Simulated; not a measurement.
# C on a two-dimensional sheet of NbSeS of the 1H type: an adsorbate along a line and in height

A grid of calculations on C on a two-dimensional sheet of NbSeS of the 1H type (3 atoms of substrate and one adsorbate in a 1 × 1 cell), to see where the energy is lowest and how it rises around there.

Method: DFT PBE+D3(BJ), scalar-relativistic, plane waves, PAW.

28 further runs of the same task are left out: 28 set aside as unsound or not needed.

## (1) Starting point

It takes space group P3m1 (No. 156, trigonal). Conventional cell: a = 3.377 Å, b = 3.377 Å, c = 32.000 Å, α = 90.00°, β = 90.00°, γ = 120.00°. Nb (site symmetry 3m) has 3 S at 2.46 Å and 3 Se at 2.61 Å as nearest neighbours. S (site symmetry 3m) is surrounded by 3 Nb at 2.46 Å. Se (site symmetry 3m) has 3 Nb at 2.61 Å as nearest neighbours.

Structure file:

```xyz
3
Lattice="3.3774 0.0000 0.0000 -1.6887 2.9249 0.0000 0.0000 0.0000 32.0000" Properties=species:S:1:pos:R:3 pbc="T T T"
Nb    0.0000    0.0000   16.0757
S     0.0000    1.9499   17.5835
Se    0.0000    1.9499   14.3408
```

This sheet was relaxed beforehand with the same method; its gap on the mesh is none (metal).

## (2) The clean substrate in the cell of the map

The cell repeats along c, and a dipole correction in the vacuum removes the field between the copies.

Input file input.yaml:

```yaml
crystal:
  lattice:
    - [3.3773692121, 0.0, 0.0]
    - [-1.688684606, 2.9248875357, 0.0]
    - [0.0, 0.0, 20.2427109261]
  atoms:
    - { symbol: Nb, position: [0.0, 0.0, 0.2833078999] }
    - { symbol: S, position: [0.3333333333, 0.6666666667, 0.3577935264] }
    - { symbol: Se, position: [0.3333333333, 0.6666666667, 0.1976019919] }
basis:
  ecutwfc: 420
kpoints:
  mp_grid: { grid: [9, 9, 1] }
hamiltonian:
  xc: pbe
  dispersion: d3bj
scf:
  occupations: { method: gaussian, width: 0.1 }
output:
  forces: true
  eigenvalues: true
  write_density: true
  write_potential: true
  elf: true
  volumetric_format: npy
efield:
  axis: 3
  dipole_correction: true
  ramp_width: 0.04
```

On the command line:

```bash
> dft run input.yaml --threads 1 --pin off --max-ram 3072MiB --backend cpu --events-out ev --progress --plain --runs-dir out
```

Log, shortened:

```text
Warning: RAYON_NUM_THREADS=1 ignored (pool sized by the plan → 1); use --threads N
[...]
Pseudopotentials: kind: paw
Pseudopotential: Nb, paw, valence charge 13, recommended cutoff 420 eV (normal), Nb.paw
Pseudopotential: S, paw, valence charge 6, recommended cutoff 420 eV (normal), S.paw
Pseudopotential: Se, paw, valence charge 16, recommended cutoff 420 eV (normal), Se.paw
Functional definition: PBE
[...]
Crystal: 3 atoms, lattice volume = 199.966 Å³
Basis set: ecut = 420 eV, 3919 PW (Γ), exchange–correlation on 48×48×288 points (8 copies of the dense FFT grid, shifted against one another)
Bands: 22, of which v1, the nominal top of the filled ones, is band 18 counted from 1 (17 counted from 0)
Symmetry: 6 space group operations
Space group: P3m1 (ITA 156), of the structure as read, at distance tolerance 5.8e-5 Å
k-points: 12 of 81 (time reversal used)
[...]
SCF iter   1: F=—  HF=-10927.300125 eV  |F-HF|=—  |Δ(HF+E_count)|=         —  Δρ=4.47e-3  dr2=3.80e-1  ethr=1.77e-3  p=-0.053 e·Å  D=-4.84e-2 V/Å  ΔV_dip=0.98 eV  dr2_dipole=1.00e-1  V_vac-E_F(+/−)=5.76/4.79 eV  ⟨swp⟩=8.4  Hψ=1429  notcnv=0
[...]
SCF iter   8: F=-10927.268493 eV  HF=-10927.268493 eV  |F-HF|=4.68e-8  |Δ(HF+E_count)|=   3.88e-7  Δρ=3.10e-6  dr2=2.64e-8  ethr=2.86e-10  p=-0.013 e·Å  D=-1.17e-2 V/Å  ΔV_dip=0.24 eV  dr2_dipole=5.49e-10  V_vac-E_F(+/−)=5.83/5.59 eV  ⟨swp⟩=13.8  Hψ=2177  notcnv=0
[...]
WARN: The input density's exchange-correlation potential varies sharply where the density is thin. Do not read a vacuum level from v_tot or v_xc, or from such a field of the output density. On a cell that repeats whose density bears no net charge and no dipole along the vacuum's axis use [...]
SCF converged after 8 iterations
Free energy (F): -10927.268493 eV
[...]
E sigma→0 (E₀):  -10927.262877 eV
Entropy (-TS):   -0.011230 eV (-3.743 meV/atom)
Fermi energy:    -0.831712 eV
Dipole field:    D = -0.011708 V/Å  (p = -0.012938 e·Å, saw-weighted, corrected)
Work function:   Φ+ = 5.8314 eV   Φ− = 5.5944 eV
Levels:          The Fermi level and band energies are counted from a zero that moves with the ramp; work functions are not
[...]
--- Forces (eV/Å), atoms counted from 1 ---
  atom   1  Nb     0.00000000    -0.00000000     0.00008013
  atom   2  S      0.00000000    -0.00000000    -0.02122823
  atom   3  Se     0.00000000    -0.00000000     0.02114680
[...]
--- Band table (eV; the first three rows and the last of 12) ---
  k-point 0: bands = ["-55.7729", "-47.8149", "-47.8149", "-47.7794", "-47.7794", "-47.7652", "-31.8866", "-31.7205", "-31.7205", "-14.4666", "-13.3237", "-5.8463", "-3.1399", "-3.1399", "-2.3507", "-1.6625", "-1.6625", "-0.0480", "2.1945", "2.1945", "2.4003", "2.4003"]
[...]
```

Run time: 4.8 s. Hardware: 1 thread of Intel Xeon Platinum 8488C (Sapphire Rapids), shared host; peak memory 0.47 GiB.

From the log: work function 5.83 eV (top face), 5.59 eV (bottom face); dipole along +c -0.013 e·Å per cell.

Density in a lattice plane of the grid's cell (edges 3.38 and 20.24 Å, at 0.667 of the third edge), which holds S and Se.

Values in e/Å³, 12 rows by 6 columns:
```
0.00 0.00 0.00 0.00 0.00 0.00
0.00 0.00 0.00 0.00 0.00 0.00
0.00 0.00 0.00 0.00 0.00 0.00
0.00 0.00 0.00 0.00 0.00 0.00
0.00 0.00 0.00 0.00 0.00 0.00
0.00 0.00 0.00 0.00 0.00 0.00
0.05 0.16 0.26 0.16 0.05 0.02
0.36 1.01 1.07 1.00 0.37 0.18
0.30 0.42 0.51 0.42 0.30 0.28
0.19 0.87 2.45 0.89 0.20 0.07
0.00 0.00 0.01 0.00 0.00 0.00
0.00 0.00 0.00 0.00 0.00 0.00
```
Columns run along the first of these edges and rows up along the second, over one cell in 6 and 12 even steps from the bottom left corner. Atoms in the plane (fractional): S at (0.33, 0.36), Se at (0.33, 0.20).

ELF in the same plane.

Values, 12 rows by 6 columns:
```
0.00 0.00 0.00 0.00 0.00 0.00
0.00 0.00 0.00 0.00 0.00 0.00
0.00 0.00 0.00 0.00 0.00 0.00
0.00 0.00 0.00 0.00 0.00 0.00
0.00 0.00 0.00 0.00 0.00 0.00
0.00 0.02 0.03 0.02 0.00 0.00
0.34 0.82 0.89 0.82 0.35 0.02
0.57 0.81 0.52 0.81 0.57 0.12
0.28 0.59 0.59 0.59 0.27 0.13
0.63 0.85 0.82 0.85 0.61 0.08
0.03 0.21 0.32 0.21 0.03 0.00
0.00 0.00 0.00 0.00 0.00 0.00
```
Columns run along the first of these edges and rows up along the second, over one cell in 6 and 12 even steps from the bottom left corner. Atoms in the plane (fractional): S at (0.33, 0.36), Se at (0.33, 0.20).

Both are smooth fields of the valence electrons: close to the nuclei they are not physical.

Maxima of ELF outside the ion cores: 0.94 beside S, off the lines to its neighbours, 0.9 Å from S; 0.89 beside Se, off the lines to its neighbours, 1.0 Å from Se; 0.87 on the S–Nb line, 0.8 Å from S.

## (3) The grid

Atoms count from 1 in the order of the input.

C is moved along a line over the surface and along the normal, above a rigid substrate.

First coordinate, position of C4 along the long diagonal of the hexagonal surface cell, from above S2: 9 values from 0.00 to 5.20 Å, periodic. Second coordinate, height of C4 above the plane of S2: 8 values from −0.30 to 3.57 Å.

Nothing else is relaxed. Points are written as (first, second).

Below, 8 of the grid's runs; all are launched alike.

## (4) Grid point (3.90 Å, 2.87 Å)

input.yaml: that of step 2 with these lines changed.

```diff
@@ -9,2 +9,3 @@
     - { symbol: Se, position: [0.3333333333, 0.6666666667, 0.1976019919] }
+    - { symbol: C, position: [1.0, 0.0, 0.4995729556], spin: 2.0 }
 basis:
@@ -21,6 +22,5 @@
   eigenvalues: true
-  write_density: true
-  write_potential: true
-  elf: true
-  volumetric_format: npy
+  populations: true
+magnetization:
+  spin_polarized: true
 efield:
```

On the command line:

```bash
> dft run input.yaml --threads 1 --pin off --max-ram 3072MiB --backend cpu --events-out ev --progress --plain --runs-dir out
```

Log, shortened:

```text
Warning: RAYON_NUM_THREADS=1 ignored (pool sized by the plan → 1); use --threads N
[...]
[... 4 set-up lines as earlier in the session ...]
Pseudopotential: C, paw, valence charge 4, recommended cutoff 420 eV (normal), C.paw
[... 1 set-up line as earlier in the session ...]
[...]
Crystal: 4 atoms, lattice volume = 199.966 Å³
Basis set: ecut = 420 eV, 3919 PW (Γ), exchange–correlation on 48×48×288 points (8 copies of the dense FFT grid, shifted against one another)
Bands: 25, of which v1, the nominal top of the filled ones, is band 20 counted from 1 (19 counted from 0)
[... 1 set-up line as earlier in the session ...]
k-points: 12 of 81 (time reversal used)
[...]
Free energy (F): -11171.044680 eV
[...]
E sigma→0 (E₀):  -11171.035574 eV
Entropy (-TS):   -0.018212 eV (-4.553 meV/atom)
Fermi energy:    -0.387876 eV
Dipole field:    D = -0.031052 V/Å  (p = -0.034315 e·Å, saw-weighted, corrected)
Work function:   Φ+ = 6.2375 eV   Φ− = 5.6089 eV
Levels:          The Fermi level and band energies are counted from a zero that moves with the ramp; work functions are not
[...]
--- Forces (eV/Å), atoms counted from 1 ---
  atom   1  Nb     0.00000000    -0.00000000     0.13995532
  atom   2  S      0.00000000    -0.00000000     0.07117806
  atom   3  Se     0.00000000    -0.00000000    -0.03368503
  atom   4  C     -0.00000000     0.00000000    -0.17744039
[...]
--- Band table (eV; the first three rows and the last of 24) ---
[... band rows left out ...]
[...]
--- Löwdin populations: 4 sites ---
  site symbol       q [e]    m [muB]
     0     Nb     12.6274    -0.0736
     1      S      6.0818    -0.0153
     2     Se     16.0866     0.0010
     3      C      4.0256     1.9242
  spilling = 0.004579 (of n_electrons = 39.000000)
```

Run time: 14 s. Hardware: 1 thread of Intel Xeon Platinum 8488C (Sapphire Rapids), shared host; peak memory 0.54 GiB.

Read from this run: work function 6.24 eV (top face), 5.61 eV (bottom face); dipole along +c -0.034 e·Å per cell.

## (5) Point (1.30 Å, 1.40 Å)

input.yaml: that of step 4 with these lines changed.

```diff
@@ -9,3 +9,3 @@
     - { symbol: Se, position: [0.3333333333, 0.6666666667, 0.1976019919] }
-    - { symbol: C, position: [1.0, 0.0, 0.4995729556], spin: 2.0 }
+    - { symbol: C, position: [0.5555555556, 0.4444444444, 0.4269542236], spin: 2.0 }
 basis:
```

On the command line:

```bash
> dft run input.yaml --threads 1 --pin off --max-ram 3072MiB --backend cpu --events-out ev --progress --plain --runs-dir out
```

Log, shortened:

```text
[...]
SCF converged after 12 iterations
Magnetization: 1.0402 μB (20.0201 up, 18.9799 down)
Absolute magnetization: 1.1880 μB (∫|ρ↑−ρ↓|, with the PAW one-centre terms)
Spin contamination: 0.0928 ħ² per cell (⟨S²⟩ above its minimum at these occupations)
Per-site moments (μB) at R_I (Å): [(-0.0016294906571958135, 1.016763660955334), (0.0029658314683111914, 0.7880661141256822), (-0.004744731798579057, 1.076629324711468), (0.5969576042932468, 0.7880661141256822)]
Free energy (F): -11172.584152 eV
[...]
E sigma→0 (E₀):  -11172.579697 eV
Entropy (-TS):   -0.008910 eV (-2.227 meV/atom)
Fermi energy:    -0.064815 eV
Dipole field:    D = -0.034002 V/Å  (p = -0.037575 e·Å, saw-weighted, corrected)
Work function:   Φ+ = 5.9878 eV   Φ− = 5.2995 eV
Levels:          The Fermi level and band energies are counted from a zero that moves with the ramp; work functions are not
[...]
--- Forces (eV/Å), atoms counted from 1 ---
  atom   1  Nb    -0.01200678     0.00693212    -0.36041826
  atom   2  S      1.47257236    -0.85019005     1.47514771
  atom   3  Se    -0.00536880     0.00309968     0.16175215
  atom   4  C     -1.45519709     0.84015843    -1.27648028
[...]
--- Band table (eV; the first three rows and the last of 50) ---
  k-point 0 ↑: bands = ["-55.1672", "-47.3571", "-47.3566", "-47.3281", "-47.3226", "-47.3123", "-31.3580", "-31.1219", "-31.1163", "-15.8713", "-13.4909", "-9.6871", "-4.8345", "-3.9665", "-3.3840", "-2.0569", "-1.4276", "-1.3653", "-0.7724", "-0.1738", "0.1864", "1.0682", "2.1410", [...]
--- Löwdin populations: 4 sites ---
  site symbol       q [e]    m [muB]
     0     Nb     12.7929    -0.0180
     1      S      5.6765    -0.0310
     2     Se     16.0487    -0.0045
     3      C      4.2413     1.0656
  spilling = 0.006170 (of n_electrons = 39.000000)
```

Run time: 25 s. Hardware: 1 thread of Intel Xeon Platinum 8488C (Sapphire Rapids), shared host; peak memory 0.59 GiB.

From the log: work function 5.99 eV (top face), 5.30 eV (bottom face); dipole along +c -0.038 e·Å per cell.

## (6) Grid point (1.30 Å, 3.57 Å)

input.yaml: that of step 5 with these lines changed.

```diff
@@ -9,3 +9,3 @@
     - { symbol: Se, position: [0.3333333333, 0.6666666667, 0.1976019919] }
-    - { symbol: C, position: [0.5555555556, 0.4444444444, 0.4269542236], spin: 2.0 }
+    - { symbol: C, position: [0.5555555556, 0.4444444444, 0.5341533041], spin: 2.0 }
 basis:
```

On the command line:

```bash
> dft run input.yaml --threads 1 --pin off --max-ram 3072MiB --backend cpu --events-out ev --progress --plain --runs-dir out
```

Log, shortened:

```text
Warning: RAYON_NUM_THREADS=1 ignored (pool sized by the plan → 1); use --threads N
[...]
[... 6 set-up lines as earlier in the session ...]
[...]
Crystal: 4 atoms, lattice volume = 199.966 Å³
Basis set: ecut = 420 eV, 3919 PW (Γ), exchange–correlation on 48×48×288 points (8 copies of the dense FFT grid, shifted against one another)
Bands: 25, of which v1, the nominal top of the filled ones, is band 20 counted from 1 (19 counted from 0)
Symmetry: 2 space group operations
k-points: 25 of 81 (time reversal used)
[...]
Free energy (F): -11170.956402 eV
[...]
E sigma→0 (E₀):  -11170.948117 eV
Entropy (-TS):   -0.016570 eV (-4.142 meV/atom)
Fermi energy:    -0.389820 eV
Dipole field:    D = -0.031200 V/Å  (p = -0.034478 e·Å, saw-weighted, corrected)
Work function:   Φ+ = 6.2359 eV   Φ− = 5.6043 eV
Levels:          The Fermi level and band energies are counted from a zero that moves with the ramp; work functions are not
[...]
--- Forces (eV/Å), atoms counted from 1 ---
  atom   1  Nb     0.00517163    -0.00298584     0.08018627
  atom   2  S     -0.00869877     0.00502224     0.02663012
  atom   3  Se     0.00225041    -0.00129927    -0.00962902
  atom   4  C      0.00127739    -0.00073750    -0.09716211
[...]
--- Band table (eV; the first three rows and the last of 50) ---
[... band rows left out ...]
[...]
--- Löwdin populations: 4 sites ---
  site symbol       q [e]    m [muB]
     0     Nb     12.6219    -0.0243
     1      S      6.0990    -0.0110
     2     Se     16.0885     0.0029
     3      C      4.0122     1.9978
  spilling = 0.004573 (of n_electrons = 39.000000)
```

Run time: 27 s. Hardware: 1 thread of Intel Xeon Platinum 8488C (Sapphire Rapids), shared host; peak memory 0.6 GiB.

This gives work function 6.24 eV (top face), 5.60 eV (bottom face); dipole along +c -0.034 e·Å per cell.

## (7) Grid point (1.95 Å, −0.30 Å)

input.yaml: that of step 6 with these lines changed.

```diff
@@ -9,3 +9,3 @@
     - { symbol: Se, position: [0.3333333333, 0.6666666667, 0.1976019919] }
-    - { symbol: C, position: [0.5555555556, 0.4444444444, 0.5341533041], spin: 2.0 }
+    - { symbol: C, position: [0.6666666667, 0.3333333333, 0.342973377], spin: 2.0 }
 basis:
```

On the command line:

```bash
> dft run input.yaml --threads 1 --pin off --max-ram 3072MiB --backend cpu --events-out ev --progress --plain --runs-dir out
```

Log, shortened:

```text
[...]
WARN: the starting moments were not kept: the SCF closed with an absolute magnetisation of 1.3e-5 μB, where they sum to 2 μB in size (1 site). That is at most 0.1 of that sum. Measured as dr2_m measures the in/out step, that magnetisation stands 2.1e-11 eV from none, at or under the [...]
SCF converged after 14 iterations
Magnetization: 0.0000 μB (19.5000 up, 19.5000 down)
Absolute magnetization: 0.0000 μB (∫|ρ↑−ρ↓|, with the PAW one-centre terms)
Spin contamination: 0.0000 ħ² per cell (⟨S²⟩ above its minimum at these occupations)
Per-site moments (μB) at R_I (Å): [(5.101267976174387e-6, 0.9461428892362483), (-2.4507971194111415e-7, 0.8138079928199055), (-1.6902441474101995e-6, 1.076629324779191), (-1.1904205061825912e-6, 0.8138079928199055)]
Free energy (F): -11173.308913 eV
[...]
E sigma→0 (E₀):  -11173.304117 eV
Entropy (-TS):   -0.009592 eV (-2.398 meV/atom)
Fermi energy:    0.877255 eV
Dipole field:    D = 0.024669 V/Å  (p = 0.027262 e·Å, saw-weighted, corrected)
Work function:   Φ+ = 4.2624 eV   Φ− = 4.7617 eV
Levels:          The Fermi level and band energies are counted from a zero that moves with the ramp; work functions are not
[...]
--- Forces (eV/Å), atoms counted from 1 ---
  atom   1  Nb    -0.00000000     0.00000000    -2.22098752
  atom   2  S      0.00000000     0.00000000     2.49839146
  atom   3  Se    -0.00000000     0.00000000    -1.02523699
  atom   4  C      0.00000000    -0.00000000     0.74783627
[...]
--- Band table (eV; the first three rows and the last of 24) ---
  k-point 0 ↑: bands = ["-55.0324", "-47.0255", "-47.0255", "-46.9960", "-46.9960", "-46.9833", "-31.2697", "-31.0603", "-31.0603", "-17.1450", "-13.2007", "-7.3073", "-6.1551", "-6.1551", "-3.9020", "-2.2412", "-2.0859", "-2.0859", "-0.0985", "-0.0985", "-0.0439", "2.3904", "2.3904", [...]
--- Löwdin populations: 4 sites ---
  site symbol       q [e]    m [muB]
     0     Nb     12.5855     0.0000
     1      S      5.3302    -0.0000
     2     Se     16.0904    -0.0000
     3      C      4.6674    -0.0000
  spilling = 0.008372 (of n_electrons = 39.000000)
```

It took 15 s on 1 thread of Intel Xeon Platinum 8488C (Sapphire Rapids), shared host; peak memory 0.55 GiB.

From the log: work function 4.26 eV (top face), 4.76 eV (bottom face); dipole along +c 0.027 e·Å per cell.

## (8) The run at (3.90 Å, 3.57 Å)

input.yaml: that of step 7 with these lines changed.

```diff
@@ -9,3 +9,3 @@
     - { symbol: Se, position: [0.3333333333, 0.6666666667, 0.1976019919] }
-    - { symbol: C, position: [0.6666666667, 0.3333333333, 0.342973377], spin: 2.0 }
+    - { symbol: C, position: [1.0, 0.0, 0.5341533041], spin: 2.0 }
 basis:
```

On the command line:

```bash
> dft run input.yaml --threads 1 --pin off --max-ram 3072MiB --backend cpu --events-out ev --progress --plain --runs-dir out
```

Log, shortened:

```text
[...]
SCF converged after 14 iterations
Magnetization: 2.0042 μB (20.5021 up, 18.4979 down)
Absolute magnetization: 2.0099 μB (∫|ρ↑−ρ↓|, with the PAW one-centre terms)
Spin contamination: 0.0527 ħ² per cell (⟨S²⟩ above its minimum at these occupations)
Per-site moments (μB) at R_I (Å): [(0.005181296328551974, 1.0167636610270445), (0.0009246972879894952, 1.0167636610270445), (0.0008940010917928911, 1.076629324779191), (1.7747219432582213, 1.3931648000060077)]
Free energy (F): -11170.954418 eV
[...]
E sigma→0 (E₀):  -11170.946792 eV
Entropy (-TS):   -0.015252 eV (-3.813 meV/atom)
Fermi energy:    -0.406179 eV
Dipole field:    D = -0.032777 V/Å  (p = -0.036221 e·Å, saw-weighted, corrected)
Work function:   Φ+ = 6.2714 eV   Φ− = 5.6079 eV
Levels:          The Fermi level and band energies are counted from a zero that moves with the ramp; work functions are not
[...]
--- Forces (eV/Å), atoms counted from 1 ---
  atom   1  Nb    -0.00000000    -0.00000000     0.07185776
  atom   2  S      0.00000000    -0.00000000     0.02592453
  atom   3  Se     0.00000000    -0.00000000    -0.00625726
  atom   4  C     -0.00000000     0.00000000    -0.09150129
[...]
--- Band table (eV; the first three rows and the last of 24) ---
  k-point 0 ↑: bands = ["-55.3456", "-47.3865", "-47.3865", "-47.3507", "-47.3507", "-47.3365", "-31.4589", "-31.2941", "-31.2941", "-14.0372", "-12.8923", "-9.9099", "-5.4142", "-2.7125", "-2.7125", "-2.0013", "-1.2337", "-1.2337", "-1.2076", "0.4720", "0.5326", "0.5326", "2.6249", [...]
--- Löwdin populations: 4 sites ---
  site symbol       q [e]    m [muB]
     0     Nb     12.6212     0.0075
     1      S      6.0995    -0.0038
     2     Se     16.0884     0.0022
     3      C      4.0123     1.9956
  spilling = 0.004579 (of n_electrons = 39.000000)
```

It took 15 s on 1 thread of Intel Xeon Platinum 8488C (Sapphire Rapids), shared host; peak memory 0.54 GiB.

Read from this run: work function 6.27 eV (top face), 5.61 eV (bottom face); dipole along +c -0.036 e·Å per cell.

## (9) Grid point (5.20 Å, 3.57 Å)

input.yaml: that of step 8 with these lines changed.

```diff
@@ -9,3 +9,3 @@
     - { symbol: Se, position: [0.3333333333, 0.6666666667, 0.1976019919] }
-    - { symbol: C, position: [1.0, 0.0, 0.5341533041], spin: 2.0 }
+    - { symbol: C, position: [1.2222222222, -0.2222222222, 0.5341533041], spin: 2.0 }
 basis:
```

On the command line:

```bash
> dft run input.yaml --threads 1 --pin off --max-ram 3072MiB --backend cpu --events-out ev --progress --plain --runs-dir out
```

Log, shortened:

```text
Warning: RAYON_NUM_THREADS=1 ignored (pool sized by the plan → 1); use --threads N
[...]
[... 6 set-up lines as earlier in the session ...]
[...]
Crystal: 4 atoms, lattice volume = 199.966 Å³
Basis set: ecut = 420 eV, 3919 PW (Γ), exchange–correlation on 48×48×288 points (8 copies of the dense FFT grid, shifted against one another)
Bands: 25, of which v1, the nominal top of the filled ones, is band 20 counted from 1 (19 counted from 0)
[... 1 set-up line as earlier in the session ...]
k-points: 25 of 81 (time reversal used)
[...]
Free energy (F): -11170.954922 eV
[...]
E sigma→0 (E₀):  -11170.945518 eV
Entropy (-TS):   -0.018808 eV (-4.702 meV/atom)
Fermi energy:    -0.375142 eV
Dipole field:    D = -0.030210 V/Å  (p = -0.033385 e·Å, saw-weighted, corrected)
Work function:   Φ+ = 6.2114 eV   Φ− = 5.5999 eV
Levels:          The Fermi level and band energies are counted from a zero that moves with the ramp; work functions are not
[...]
--- Forces (eV/Å), atoms counted from 1 ---
  atom   1  Nb    -0.01241763     0.00716932     0.09040923
  atom   2  S      0.01448044    -0.00836029     0.02008466
  atom   3  Se    -0.00238469     0.00137680    -0.01571611
  atom   4  C      0.00032104    -0.00018535    -0.09476997
[...]
--- Band table (eV; the first three rows and the last of 50) ---
[... band rows left out ...]
[...]
--- Löwdin populations: 4 sites ---
  site symbol       q [e]    m [muB]
     0     Nb     12.6226    -0.0628
     1      S      6.0981    -0.0186
     2     Se     16.0886     0.0038
     3      C      4.0124     1.9939
  spilling = 0.004572 (of n_electrons = 39.000000)
```

Wall time 25 s (1 thread of Intel Xeon Platinum 8488C (Sapphire Rapids), shared host); peak memory 0.6 GiB.

From the log: work function 6.21 eV (top face), 5.60 eV (bottom face); dipole along +c -0.033 e·Å per cell.

(Continued in part 2 of 2.)
